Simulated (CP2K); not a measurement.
# BiCl3 (SMILES [Cl][Bi]([Cl])[Cl]): IPEA1-xTB

Aim: the vertical electron affinity of BiCl3 at IPEA1-xTB, from 2 runs. 

The results are computed with CP2K 2026.2.

1 further run of the same task is left out (set aside as unsound or not needed).

## 1. The structure to begin with

BiCl3 has 4 atoms, charge 0, and is taken as a singlet. As SMILES, `[Cl][Bi]([Cl])[Cl]`. Geometry: a GFN2-xTB relaxation, a rough one for these elements and not checked as a minimum.

Bond lengths: Bi1–Cl2 2.472 Å, Bi1–Cl3 2.473 Å, Bi1–Cl4 2.473 Å. Angles: Cl2–Bi1–Cl3 94.1°, Cl2–Bi1–Cl4 94.1°, Cl3–Bi1–Cl4 94.1°.

## 2. Energy and forces at IPEA1-xTB

Contents of mol.inp:

```
&GLOBAL
    PROJECT mol
    RUN_TYPE ENERGY_FORCE
    PRINT_LEVEL MEDIUM
&END GLOBAL

&FORCE_EVAL
    METHOD QUICKSTEP
    &DFT
        &QS
            METHOD XTB
            EPS_DEFAULT 1.0E-10
            &XTB
                GFN_TYPE TBLITE
                &TBLITE
                    METHOD IPEA1
                &END TBLITE
                CHECK_ATOMIC_CHARGES F
            &END XTB
        &END QS
        # cluster boundary conditions
        &POISSON
            PERIODIC NONE
            POISSON_SOLVER ANALYTIC
        &END POISSON
        &SCF
            SCF_GUESS ATOMIC
            EPS_SCF 1.0E-07
            MAX_SCF 150
            ADDED_MOS 4
            &DIAGONALIZATION
                ALGORITHM STANDARD
            &END DIAGONALIZATION
            &MIXING
                METHOD DIRECT_P_MIXING
                ALPHA 0.4
            &END MIXING
            &SMEAR ON
                METHOD FERMI_DIRAC
                ELECTRONIC_TEMPERATURE [K] 300
            &END SMEAR
        &END SCF
        &PRINT
            &MOMENTS
                PERIODIC F
                REFERENCE COM
                MAX_MOMENT 1
            &END MOMENTS
            &MO ON
                ENERGIES T
                OCCUPATION_NUMBERS T
                NDIGITS 6
                &EACH
                    QS_SCF 0
                &END EACH
                ADD_LAST NUMERIC
            &END MO
            &HIRSHFELD OFF
            &END HIRSHFELD
        &END PRINT
    &END DFT
    # structure
    &SUBSYS
        # vacuum box
        &CELL
            ABC 15.2 15.6 13.3
            PERIODIC NONE
        &END CELL
        &COORD
            Bi    -0.004840     0.005490     0.990730
            Cl     2.091300    -0.029720    -0.319880
            Cl    -1.018880     1.822170    -0.345220
            Cl    -1.067580    -1.797940    -0.325630
        &END COORD
        &TOPOLOGY
            &CENTER_COORDINATES
            &END CENTER_COORDINATES
        &END TOPOLOGY
    &END SUBSYS
    # extra output
    &PRINT
        &FORCES ON
        &END FORCES
    &END PRINT
&END FORCE_EVAL
```

Command:

```bash
$ OMP_NUM_THREADS=1 cp2k.psmp -i mol.inp > mol.out 2>&1
```

The program printed:

```text
CP2K| version string:                                       CP2K version 2026.2
[...]
 GLOBAL| Method name                                                        CP2K
[...]
 GLOBAL| Run type                                                   ENERGY_FORCE
[...]
                             - Atoms:                                          4
[...]
                             - Spherical basis functions:                     31
[...]
 Number of electrons:                                                         26
[...]
  *** SCF run converged in    15 steps ***
[...]
  Fermi energy:                                                -0.32182389703055
[...]
 TB_DIPOLE| Moment [Debye]         -0.01723476       0.02097433       3.67551905
 TB_DIPOLE| Derivative [a.u.]       0.00000000       0.00000000       0.00000000
[...]
 ENERGY| Total FORCE_EVAL ( QS ) energy [hartree]            -15.534583924820632
 FORCES| Atomic forces [hartree/bohr]
 FORCES|   Atom     x               y               z               |f|
 FORCES|      1  2.92319738E-05 -9.90791496E-05 -1.26654997E-02   1.26659210E-02
 FORCES|      2 -4.79611740E-03  8.59300702E-05  4.18456547E-03   6.36558829E-03
 FORCES|      3  2.31793793E-03 -4.16488755E-03  4.25229349E-03   6.38757579E-03
 FORCES|      4  2.44894750E-03  4.17803663E-03  4.22864074E-03   6.42920963E-03
 FORCES| Sum     9.97465999E-18  5.20417043E-17  5.29090660E-17
 FORCES| Total atomic force                                       7.48812533E-17
[...]
```

Run time: 1.2 s. Hardware: 1 thread of AMD EPYC 7R43 (Zen 3), shared host; peak memory 0.18 GiB.

## 3. The doublet anion, same level

Contents of mol.inp:

```
&FORCE_EVAL
  METHOD QS
  &DFT
    CHARGE -1
    MULTIPLICITY 2
    UKS T
    &QS
      METHOD XTB
      EPS_DEFAULT 1.0E-10
      &XTB
        GFN_TYPE TBLITE
        &TBLITE
          METHOD IPEA1
        &END TBLITE
        CHECK_ATOMIC_CHARGES F
      &END XTB
    &END QS
    &POISSON
      PERIODIC NONE
      POISSON_SOLVER ANALYTIC
    &END POISSON
    &SCF
      SCF_GUESS ATOMIC
      EPS_SCF 1.0E-07
      MAX_SCF 150
      ADDED_MOS 2
      &DIAGONALIZATION
        ALGORITHM STANDARD
      &END DIAGONALIZATION
      &MIXING
        METHOD DIRECT_P_MIXING
        ALPHA 0.4
      &END MIXING
      &SMEAR ON
        METHOD FERMI_DIRAC
        ELECTRONIC_TEMPERATURE [K] 300
      &END SMEAR
    &END SCF
    &PRINT
      &MOMENTS
        PERIODIC F
        REFERENCE COM
        MAX_MOMENT 1
      &END MOMENTS
      &MO ON
        ENERGIES T
        OCCUPATION_NUMBERS T
        NDIGITS 6
        &EACH
          QS_SCF 0
        &END EACH
        ADD_LAST NUMERIC
      &END MO
      &HIRSHFELD OFF
      &END HIRSHFELD
    &END PRINT
  &END DFT
  &SUBSYS
    &CELL
      ABC [angstrom] 15.2 15.6 13.3
      PERIODIC NONE
    &END CELL
    &COORD
      Bi    -0.004840     0.005490     0.990730
      Cl     2.091300    -0.029720    -0.319880
      Cl    -1.018880     1.822170    -0.345220
      Cl    -1.067580    -1.797940    -0.325630
    &END COORD
    &TOPOLOGY
      &CENTER_COORDINATES
      &END CENTER_COORDINATES
    &END TOPOLOGY
  &END SUBSYS
  &PRINT
    &FORCES ON
    &END FORCES
  &END PRINT
&END FORCE_EVAL

&GLOBAL
  PROJECT mol
  RUN_TYPE ENERGY_FORCE
  PRINT_LEVEL MEDIUM
&END GLOBAL
```

Command:

```bash
$ OMP_NUM_THREADS=1 cp2k.psmp -i mol.inp > mol.out 2>&1
```

The program printed:

```text
CP2K| version string:                                       CP2K version 2026.2
[...]
 GLOBAL| Method name                                                        CP2K
[...]
 GLOBAL| Run type                                                   ENERGY_FORCE
[...]
                             - Atoms:                                          4
[...]
                             - Spherical basis functions:                     31
[...]
 Number of electrons:                                                         14
[...]
  *** SCF run converged in    14 steps ***
[...]
  Fermi energy:                                                -0.13052331125558
[...]
 TB_DIPOLE| Moment [Debye]         -0.01908166       0.05053719       7.14710775
 TB_DIPOLE| Derivative [a.u.]       0.00000000       0.00000000       0.00000000
[...]
 ENERGY| Total FORCE_EVAL ( QS ) energy [hartree]            -15.744527794252662
 FORCES| Atomic forces [hartree/bohr]
 FORCES|   Atom     x               y               z               |f|
 FORCES|      1  4.34831028E-04  5.68539244E-04  3.10937120E-02   3.11019491E-02
 FORCES|      2  6.50371884E-02 -8.41410056E-04 -9.79752275E-03   6.57764038E-02
 FORCES|      3 -3.17823186E-02  5.71346857E-02 -1.08081969E-02   6.62669239E-02
 FORCES|      4 -3.36897008E-02 -5.68618148E-02 -1.04879924E-02   6.69198021E-02
 FORCES| Sum    -6.93889390E-18  0.00000000E+00 -4.16333634E-17
 FORCES| Total atomic force                                       4.22076438E-17
[...]
```

Wall time 1.3 s (1 thread of AMD EPYC 7R43 (Zen 3), shared host); peak memory 0.19 GiB.

## 4. What came out

Level: IPEA1-xTB.

| quantity | value |
| --- | --- |
| singlet BiCl3: total energy | -15.53458 Eh |
| singlet BiCl3: dipole moment (from atomic charges alone) | 3.68 D |
| singlet BiCl3: HOMO energy | -12.97 eV |
| singlet BiCl3: LUMO energy | -7.86 eV |
| singlet BiCl3: HOMO–LUMO gap | 5.11 eV |
| singlet BiCl3: largest force on an atom | 0.651 eV/Å |
| doublet anion: total energy | -15.74453 Eh |
| doublet anion: HOMO energy (highest over α and β) | -3.68 eV |
| doublet anion: LUMO energy (lowest over α and β) | -3.42 eV |
| doublet anion: largest force on an atom | 3.441 eV/Å |
| vertical electron affinity (to the doublet anion) | 5.713 eV |

In words: At fixed nuclei the extra electron is bound by 5.71 eV (551 kJ/mol). The largest force (singlet BiCl3) is 0.65 eV/Å: the shape isn't a stationary point for this species at this level. A minimal valence basis can't be trusted even for the sign of an electron affinity. No empirical shift is applied, and without it xTB methods put this difference several eV too high. The dipole (singlet BiCl3) comes from point charges on the atoms alone, without atomic dipoles, so it is partial.
